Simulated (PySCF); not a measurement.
# C4H2F4: the cost of one run

Programs: PySCF 2.14.0, with density-fitted response routines of our own. Each step states its level of theory. These are calculated values for one molecule in the gas phase, unless marked as measured. Atoms count from 0, in the outputs and in this text.

## 1. The starting structure

10 atoms, charge 0, multiplicity 1; geometry from: GFN2-xTB. The atoms were then displaced at random by about 0.01 Å, so the start is not that level's minimum.

Bonds of the start (Å): F0–C1 1.37, C1–C2 1.49, C2–C3 1.35, C3–C4 1.44, C4–F5 1.35, C4–F6 1.35, C4–F7 1.34, C3–C1 1.52, C1–H8 1.06, C2–H9 1.05.

## 2. Relaxing the molecule at PBE0-D3(BJ)/def2-SVP

Job settings and geometry (Å):

```
{"job": {"xc": "PBE0", "basis": "def2-SVP", "d3": "d3bj", "grid": 1, "shake": 0.01, "kind": "geom"}, "charge": 0, "multiplicity": 1}
F     -1.796240    -1.129020     1.034590
C     -1.300360    -0.604810    -0.130820
C     -1.100550     0.865360    -0.234890
C      0.026810     0.139270    -0.061550
C      1.453670     0.043010     0.105980
F      2.036960     1.258400     0.029460
F      1.808560    -0.471580     1.300760
F      2.037530    -0.716700    -0.831020
H     -1.583970    -1.229870    -0.937700
H     -1.531980     1.825020    -0.295860
```

Run with:

```sh
$ OMP_NUM_THREADS=1 python probes_run.py task.json out
```

The driver reads the jobs from task.json and runs them one after another.

**Question.** How long does this first job take on 1 thread of Arm Neoverse V2, shared host, and how much memory does it need?

About 71 s, with a peak of 0.51 GiB.
